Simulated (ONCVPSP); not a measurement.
# Co: generating and testing an ONCV potential

Task: generate the file, and judge it by its errors in other configurations, its logarithmic derivatives, its ghosts and its cutoff.

The numbers are computed with ONCVPSP 4.0.1.1 (patched build) (PBE, scalar-relativistic, spin-unpolarised reference atom).

### Step 1. The design

Typed settings, in words:

```
element                 : cobalt (Co, Z = 27)
type                    : optimised norm-conserving Vanderbilt (ONCV)
frozen core             : [Ne]
valence charge          : 17
reference configuration : 3s2 3p6 3d7 4s2
partial waves           : 3s+4s: rc 1.20 bohr, ncon 4, nbas 9, qcut 5.8 1/bohr, 2 projectors; 3p: rc 1.15 bohr, ncon 4, nbas 7, qcut 7.8 1/bohr, 2 projectors, debl 0.6 Ha; 3d: rc 1.40 bohr, ncon 4, nbas 9, qcut 7.4 1/bohr, 1 projector
local potential         : polynomial inside 0.75 bohr (lpopt 5, dvloc0 0 Ha)
core correction         : Teter function, fcfact 1.75, rcfact 1.5
```

The outer shells as boxes (Hund's rule for the drawing; the calculation is spin-unpolarised):

```
[Ne] core
3s [↑↓]
3p [↑↓][↑↓][↑↓]
3d [↑↓][↑↓][↑ ][↑ ][↑ ]
4s [↑↓]
```

An earlier all-electron run gives the scale for the radii.

All-electron outer shells of the reference configuration (PBE, scalar-relativistic, ld1.x):

| shell | level (eV) | outermost node (bohr) | outermost maximum (bohr) |
| --- | --- | --- | --- |
| 2p | -769.94 | – | 0.17 |
| 3s | -102.40 | 0.31 | 0.66 |
| 3p | -65.64 | 0.28 | 0.68 |
| 3d | -8.20 | – | 0.66 |
| 4s | -5.47 | 0.96 | 2.32 |
| 4p | -1.28 | 1.05 | 3.25 |

### Step 2. Generating the potential

The input, Co.dat:

```
# ATOM AND REFERENCE CONFIGURATION
# atsym  z   nc   nv     iexc    psfile
  Co 27.00    3    4        4      upf
#
#   n    l    f
    1    0    2.00
    2    0    2.00
    2    1    6.00
    3    0    2.00
    3    1    6.00
    3    2    7.00
    4    0    2.00
#
# PSEUDOPOTENTIAL AND OPTIMIZATION
# lmax
    2
#
#   l,   rc,      ep,       ncon, nbas, qcut
    0    1.20    0.00    4    9    5.80
    1    1.15    0.00    4    7    7.80
    2    1.40    0.00    4    9    7.40
#
# LOCAL POTENTIAL
# lloc, lpopt,  rc(5),   dvloc0
    4    5    0.75    0.00
#
# VANDERBILT-KLEINMAN-BYLANDER PROJECTORs
# l, nproj, debl
    0    2    1.50
    1    2    0.60
    2    1    2.00
#
# MODEL CORE CHARGE
# icmod, fcfact, rcfact
    3    1.75    1.50
#
# LOG DERIVATIVE ANALYSIS
# epsh1, epsh2, depsh
   -5.00    5.00    0.04
#
# OUTPUT GRID
# rlmax, drl
    6.00    0.01
#
# TEST CONFIGURATIONS
# ncnf
    4
# nvcnf
#   n    l    f
    4
    3    0    2.00
    3    1    6.00
    3    2    7.00
    4    0    1.00
#
    4
    3    0    2.00
    3    1    6.00
    3    2    7.00
    4    0    0.00
#
    4
    3    0    2.00
    3    1    6.00
    3    2    6.00
    4    0    0.00
#
    4
    3    0    1.00
    3    1    6.00
    3    2    7.00
    4    0    2.00
#
```

Launch:

```console
$ oncvpsp.x < Co.dat > Co.out
```

What the program wrote to Co.out (without the consistency checks and plot data):

```text
ONCVPSP  (Optimized Norm-Conservinng Vanderbilt PSeudopotential)
scalar-relativistic version 4.0.1.1, modified

#   n    l    f        energy (Ha)
    1    0    2.00    -2.7904129E+02
    2    0    2.00    -3.3037771E+01
    2    1    6.00    -2.8294827E+01
    3    0    2.00    -3.7633027E+00
    3    1    6.00    -2.4121014E+00
    3    2    7.00    -3.0149814E-01
    4    0    2.00    -2.0102196E-01

Reference configufation results
  iterations    28
  all-electron total energy (Ha)   -1.39314596D+03

Begin loop to  construct optimized pseudo wave functions
and semi-local pseudopoentials for all angular momenta

Calculating optimized projector #   1

 for l=   0

    Fraction of norm inside rc  0.919168
    Optimizing pswf for qcut=   5.80 a_B^-1,  ecut=  16.80 Ha
    Residual kinetic energy error=  1.44D-03 Ha

    Energy error per electron        Cutoff
         Ha          eV             Ha
         0.01000     0.27211       10.03
         0.00100     0.02721       33.46
         0.00010     0.00272      155.85
         0.00001     0.00027      186.76

Calculating optimized projector #   2

 for l=   0

    Fraction of norm inside rc  0.032659
    Optimizing pswf for qcut=   5.80 a_B^-1,  ecut=  16.80 Ha
    Residual kinetic energy error=  6.73D-04 Ha

    Energy error per electron        Cutoff
         Ha          eV             Ha
         0.01000     0.27211        7.51
         0.00100     0.02721       11.68
         0.00010     0.00272       48.19
         0.00001     0.00027      181.86

WARNING wellstate: negative energy specified for n= 4 l=  1
WARNING scattering state with energy  0.25000000
WARNING will be used for the first projector

   Wellstate for l =  1  n =  4
     eigenvalue =   0.2500
     asymptotic potential =   0.7500
     half-point radius =  3.2017

Calculating optimized projector #   1

 for l=   1

    Fraction of norm inside rc  0.850945
    Optimizing pswf for qcut=   7.79 a_B^-1,  ecut=  30.35 Ha
    Residual kinetic energy error=  2.90D-03 Ha

    Energy error per electron        Cutoff
         Ha          eV             Ha
         0.01000     0.27211       26.48
         0.00100     0.02721       46.37
         0.00010     0.00272      100.94
         0.00001     0.00027      118.71

Calculating optimized projector #   2

 for l=   1

    Fraction of norm inside rc  0.047095
    Optimizing pswf for qcut=   7.79 a_B^-1,  ecut=  30.35 Ha
    Residual kinetic energy error=  5.67D-04 Ha

    Energy error per electron        Cutoff
         Ha          eV             Ha
         0.01000     0.27211       21.19
         0.00100     0.02721       28.74
         0.00010     0.00272       37.54
         0.00001     0.00027       85.89

Calculating optimized projector #   1

 for l=   2

    Fraction of norm inside rc  0.773130
    Optimizing pswf for qcut=   7.41 a_B^-1,  ecut=  27.47 Ha
    Residual kinetic energy error=  2.17D-02 Ha

    Energy error per electron        Cutoff
         Ha          eV             Ha
         0.01000     0.27211       41.51
         0.00100     0.02721      148.36
         0.00010     0.00272      173.37
         0.00001     0.00027      259.24

Construct Vanderbilt / Kleinmman-Bylander projectors

B matrix Hermiticity error, ll=   0
   1   2    3.5891E-04

  Orthonormal projector coefficients  1.6649E+01  3.3836E+00

B matrix Hermiticity error, ll=   1
   1   2    3.0773E-04

  Orthonormal projector coefficients  1.0734E+01  2.9062E+00

Model core correction analysis
  based on d2Exc/dn_idn_j

d2excae - all-electron derivatives

   -4.339375D-02   -4.017488D-02   -2.886895D-02   -1.929596D-03
   -4.017511D-02   -3.846471D-02   -2.849927D-02   -2.298839D-03
   -2.886939D-02   -2.849953D-02   -2.608453D-02   -6.826850D-03
   -1.929424D-03   -2.298500D-03   -6.825291D-03   -3.164991D-02

d2excps - pseudofunction derivatives with no core correction

   -5.635273D-02   -4.254653D-02   -2.635108D-02   -3.047246D-03
   -4.254797D-02   -4.079197D-02   -2.870095D-02   -2.514083D-03
   -2.635092D-02   -2.870109D-02   -2.795921D-02   -6.440852D-03
   -3.048255D-03   -2.513770D-03   -6.439286D-03   -3.170116D-02

rms 2nd derivative error    3.568776E-03

rmatch, rhocmatch    0.4063   41.0680

Teter function model core charge with specified parameters

d2excps - pseudofunction derivatives with core correction

   -4.456651D-02   -3.908377D-02   -2.569596D-02   -2.267157D-03
   -3.908385D-02   -3.856736D-02   -2.817893D-02   -2.309911D-03
   -2.569600D-02   -2.817901D-02   -2.791501D-02   -6.400250D-03
   -2.267006D-03   -2.309578D-03   -6.398683D-03   -3.164910D-02

rms 2nd derivative error    1.324144E-03

Pseudoatom total energy -141.482453

Diagnostic tests using Vanderbilt-Kleinman-Bylander pseudopotentials
  1 or more projectors used as specified by nproj input data

   l    rcore       rmatch      e in        delta e   norm test  slope test

   0   1.2068812   1.2435247  -3.7633027   0.0000022   1.0001932   1.0001870
   0   1.2068812   1.2435247  -0.2010220   0.0000066   1.0000577   1.0000490

   1   1.1504842   1.1854154  -2.4121014   0.0000021   1.0001631   1.0001876
   1   1.1504842   1.1854154   0.2500000   0.0000577   1.0003786   1.0003786

   2   1.4015675   1.4441222  -0.3014981  -0.0000079   0.9999967   0.9999996

 Testing for bound ghosts
   n   l    E NL Schr. Eq   E Basis Diag.   E Cutoff

   1   0       -3.763300       -3.763293    240.36
   2   0       -0.201015        0.007224    240.36

   2   1       -2.412099       -2.411987    168.56

   3   2       -0.301506       -0.298119    175.46

 Testing for highly-localized positive-energy ghosts
       l    <radius>/rc     E Basis Diag.   E Cutoff

       0        0.951389       10.901725    240.36  WARNING - GHOST(+)

Test configuration 0

   n   l     f        eae           eps        diff
   1   0  2.0000 -279.04129361
   2   0  2.0000  -33.03777093
   2   1  6.0000  -28.29482653
   3   0  2.0000   -3.76330270   -3.76330046    2.24D-06
   3   1  6.0000   -2.41210144   -2.41209935    2.09D-06
   3   2  7.0000   -0.30149814   -0.30150608   -7.94D-06
   4   0  2.0000   -0.20102196   -0.20101536    6.60D-06

    Total energies and differences
      AE_ref= -1.39314596D+03  AE_tst= -1.39314596D+03  dif=  0.00D+00
      PS_ref= -1.41482453D+02  PS_tst= -1.41482453D+02  dif=  1.14D-13
      PSP excitation error= -1.14D-13

Test configuration 1

   n   l     f        eae           eps        diff
   1   0  2.0000 -279.36759378
   2   0  2.0000  -33.35691557
   2   1  6.0000  -28.61456758
   3   0  2.0000   -4.08745788   -4.08873947   -1.28D-03
   3   1  6.0000   -2.73676600   -2.73731077   -5.45D-04
   3   2  7.0000   -0.62324404   -0.62400314   -7.59D-04
   4   0  1.0000   -0.46903058   -0.46887461    1.56D-04

    Total energies and differences
      AE_ref= -1.39314596D+03  AE_tst= -1.39281409D+03  dif=  3.32D-01
      PS_ref= -1.41482453D+02  PS_tst= -1.41150625D+02  dif=  3.32D-01
      PSP excitation error=  4.03D-05

Test configuration 2

   n   l     f        eae           eps        diff
   1   0  2.0000 -279.74961545
   2   0  2.0000  -33.72818336
   2   1  6.0000  -28.98672406
   3   0  2.0000   -4.46431717   -4.46829601   -3.98D-03
   3   1  6.0000   -3.11384592   -3.11583153   -1.99D-03
   3   2  7.0000   -0.99457889   -0.99675506   -2.18D-03

    Total energies and differences
      AE_ref= -1.39314596D+03  AE_tst= -1.39219723D+03  dif=  9.49D-01
      PS_ref= -1.41482453D+02  PS_tst= -1.40533950D+02  dif=  9.49D-01
      PSP excitation error=  2.21D-04

Test configuration 3

   n   l     f        eae           eps        diff
   1   0  2.0000 -280.48161099
   2   0  2.0000  -34.48219464
   2   1  6.0000  -29.73874515
   3   0  2.0000   -5.17238321   -5.17963162   -7.25D-03
   3   1  6.0000   -3.81319088   -3.81827640   -5.09D-03
   3   2  6.0000   -1.65982375   -1.65739210    2.43D-03

    Total energies and differences
      AE_ref= -1.39314596D+03  AE_tst= -1.39087905D+03  dif=  2.27D+00
      PS_ref= -1.41482453D+02  PS_tst= -1.39214868D+02  dif=  2.27D+00
      PSP excitation error= -6.75D-04

Test configuration 4

   n   l     f        eae           eps        diff
   1   0  2.0000 -279.82367258
   2   0  2.0000  -33.72602282
   2   1  6.0000  -28.99104359
   3   0  1.0000   -4.38331476   -4.44167477   -5.84D-02
   3   1  6.0000   -3.02415054   -3.06051275   -3.64D-02
   3   2  7.0000   -0.87496171   -0.87758027   -2.62D-03
   4   0  2.0000   -0.53787769   -0.54009652   -2.22D-03

    Total energies and differences
      AE_ref= -1.39314596D+03  AE_tst= -1.38908507D+03  dif=  4.06D+00
      PS_ref= -1.41482453D+02  PS_tst= -1.37392649D+02  dif=  4.09D+00
      PSP excitation error= -2.89D-02
```

It took 2.5 s on 1 thread of Intel Xeon 6975P-C, shared host.

The projector energies used in the p channel were -2.412, 0.250 Ha; the program set a typed value aside.

Partial waves on a coarse radial grid (AE all-electron, PS pseudo):

| r (bohr) | 3s AE | 3s PS | 3d AE | 3d PS |
| --- | --- | --- | --- | --- |
| 0.070 | 0.0371 | 0.1976 | 0.0353 | 0.0030 |
| 0.140 | -0.5977 | 0.3899 | 0.1662 | 0.0229 |
| 0.210 | -0.6111 | 0.5699 | 0.3468 | 0.0704 |
| 0.280 | -0.2293 | 0.7300 | 0.5274 | 0.1504 |
| 0.350 | 0.2553 | 0.8651 | 0.6812 | 0.2635 |
| 0.420 | 0.6820 | 0.9732 | 0.7985 | 0.4075 |
| 0.490 | 0.9911 | 1.0541 | 0.8797 | 0.5727 |
| 0.560 | 1.1779 | 1.1064 | 0.9284 | 0.7408 |
| 0.630 | 1.2604 | 1.1283 | 0.9501 | 0.8898 |
| 0.700 | 1.2646 | 1.1211 | 0.9511 | 1.0035 |
| 0.770 | 1.2157 | 1.0901 | 0.9371 | 1.0765 |
| 0.840 | 1.1336 | 1.0416 | 0.9124 | 1.1093 |
| 0.910 | 1.0339 | 0.9790 | 0.8808 | 1.1019 |
| 0.980 | 0.9272 | 0.9027 | 0.8449 | 1.0526 |
| 1.050 | 0.8208 | 0.8139 | 0.8067 | 0.9672 |
| 1.120 | 0.7192 | 0.7184 | 0.7674 | 0.8645 |
| 1.190 | 0.6251 | 0.6250 | 0.7281 | 0.7699 |
| 1.260 | 0.5397 | 0.5396 | 0.6894 | 0.6999 |
| 1.330 | 0.4634 | 0.4633 | 0.6519 | 0.6527 |
| 1.400 | 0.3961 | 0.3961 | 0.6157 | 0.6157 |
| 1.470 | 0.3373 | 0.3373 | 0.5811 | 0.5811 |
| 1.540 | 0.2864 | 0.2863 | 0.5482 | 0.5482 |
| 1.610 | 0.2424 | 0.2423 | 0.5169 | 0.5169 |
| 1.680 | 0.2047 | 0.2047 | 0.4874 | 0.4874 |
| 1.750 | 0.1725 | 0.1725 | 0.4594 | 0.4594 |
| 1.820 | 0.1452 | 0.1451 | 0.4331 | 0.4331 |

Densities times 4π (e/bohr³); a dash where the program caps the true core:

| r (bohr) | pseudo valence | true core | model core |
| --- | --- | --- | --- |
| 0.070 | 18.49 | – | 68.93 |
| 0.210 | 26.9 | – | 49.16 |
| 0.350 | 37.16 | 99.87 | 24.42 |
| 0.490 | 43.37 | 10.6 | 7.974 |
| 0.630 | 41.32 | 1.036 | 1.497 |
| 0.770 | 31.51 | 0.09889 | 0.11 |
| 0.910 | 20.24 | 0.009479 | 4.417e-05 |
| 1.050 | 11.12 | 0.0009158 | 0.001297 |
| 1.190 | 5.547 | 8.953e-05 | 2.688e-05 |
| 1.330 | 3.043 | 8.851e-06 | 6.853e-05 |
| 1.470 | 1.854 | 9.034e-07 | 7.74e-06 |
| 1.610 | 1.198 | 1e-07 | 6.079e-06 |
| 1.750 | 0.8191 | 0 | 2.143e-06 |

### Step 3. Transferability, from the output's test configurations

The tests as a table, with energies relative to 3s2 3p6 3d7 4s2.

| valence configuration | charge | ΔE all-electron (eV) | error AE − PS (meV) |
| --- | --- | --- | --- |
| 3s2 3p6 3d7 4s1 | +1 | 9.031 | +1.1 |
| 3s2 3p6 3d7 4s0 | +2 | 25.816 | +6.0 |
| 3s2 3p6 3d6 4s0 | +3 | 61.686 | -18 |
| 3s1 3p6 3d7 4s2 | +1 | 110.503 | -786 |

### Step 4. Does it scatter like the atom?

Taken from the files of the generation run. The phase is arctan(r·R′/R) of the radial function R, unwrapped, with energies in Ha. A pole is an energy at which the radial function vanishes at the test radius. The pseudo phase is shifted by a multiple of π to meet the all-electron one at the reference energy. Levels narrower than the energy grid can be missing from the poles. The last column is the largest difference on the grid between −0.5 and +0.5 Ha.

| channel | radius (bohr) | reference (Ha) | poles AE | poles PS | window around the reference with phases within 0.05 rad (Ha) | largest difference near zero (rad) |
| --- | --- | --- | --- | --- | --- | --- |
| s | 1.22 | -0.20 | -2.81 | -2.81 | the whole range | 0.000 |
| p | 1.16 | -2.41 | -0.99 | -0.99 | the whole range | 0.000 |
| d | 1.42 | -0.30 | 0.41 | 0.46 | below 1.2 | 0.012 |

Phases (rad) along the scan:

| E (Ha) | d AE | d PS | s AE | s PS |
| --- | --- | --- | --- | --- |
| -4.96 | 1.282 | 1.283 | 0.166 | 0.165 |
| -4.48 | 1.261 | 1.263 | -0.647 | -0.647 |
| -4.00 | 1.236 | 1.238 | -1.160 | -1.160 |
| -3.52 | 1.203 | 1.207 | -1.397 | -1.397 |
| -3.04 | 1.159 | 1.165 | -1.526 | -1.526 |
| -2.56 | 1.095 | 1.105 | -1.610 | -1.611 |
| -2.08 | 0.994 | 1.008 | -1.674 | -1.674 |
| -1.60 | 0.803 | 0.826 | -1.728 | -1.728 |
| -1.12 | 0.344 | 0.378 | -1.778 | -1.778 |
| -0.64 | -0.629 | -0.618 | -1.829 | -1.829 |
| -0.16 | -1.269 | -1.268 | -1.884 | -1.884 |
| 0.32 | -1.535 | -1.523 | -1.948 | -1.948 |
| 0.80 | -1.691 | -1.662 | -2.027 | -2.028 |
| 1.28 | -1.820 | -1.762 | -2.132 | -2.133 |
| 1.76 | -1.963 | -1.854 | -2.277 | -2.280 |
| 2.24 | -2.164 | -1.955 | -2.489 | -2.495 |
| 2.72 | -2.507 | -2.081 | -2.797 | -2.812 |
| 3.20 | -3.094 | -2.258 | -3.193 | -3.220 |
| 3.68 | -3.711 | -2.530 | -3.584 | -3.618 |
| 4.16 | -4.082 | -2.940 | -3.883 | -3.917 |
| 4.64 | -4.283 | -3.424 | -4.086 | -4.118 |

### Step 5. Convergence and ghost test

Read off the output, the cutoffs (Ha) at which the residual kinetic energy of the hardest occupied pseudo-wave falls to 1 and 0.1 mHa per electron: 148 Ha and 173 Ha.

The program's own ghost test: no bound ghost flagged; GHOST(+) flagged for s at 296.7 eV.

Cutoff (Ha) at which the first wave of each channel reaches a given error (Ha per electron):

| error | s | p | d |
| --- | --- | --- | --- |
| 1.0e-02 | 10.0 | 26.5 | 41.5 |
| 3.2e-03 | 11.8 | 30.3 | 104.3 |
| 1.0e-03 | 33.5 | 46.4 | 148.4 |
| 3.2e-04 | 111.4 | 86.0 | 159.8 |
| 1.0e-04 | 155.9 | 100.9 | 173.4 |
| 3.2e-05 | 168.5 | 110.8 | 209.2 |
| 1.0e-05 | 186.8 | 118.7 | 259.2 |

### Step 6. What came out

| quantity | value |
| --- | --- |
| cutoffs for 1 and 0.1 mHa per electron, occupied waves | 148 Ha and 173 Ha |
| bound ghosts | none found |
| GHOST(+) flags | s at 297 eV |
| largest test error (AE − PS) | -786 meV, for 3s1 3p6 3d7 4s2 |
| largest phase difference near zero energy, channels read | 0.012 rad |
| rms error of d²Exc/dn², without and with the model core | 3.57 and 1.32 mHa |
| projector energies reset by the program | p: -2.412, 0.250 Ha |

**Reading.** The worst unpolarised test, 3s1 3p6 3d7 4s2, is off by 786 meV on 110.5 eV; by total energies transferability rates as poor. That test lies far up in energy; among those under 40 eV, nearer to bonding, the largest error is 6.0 meV. The potential is very hard: the looser tolerance needs 148 Ha. At the looser tolerance the 3d wave is the slowest; 3p needs 46 Ha. No bound ghost shows below the valence levels. Near zero energy the phases of the channels with partial waves agree within 0.012 rad. The program also flags highly localised states, GHOST(+) (s).
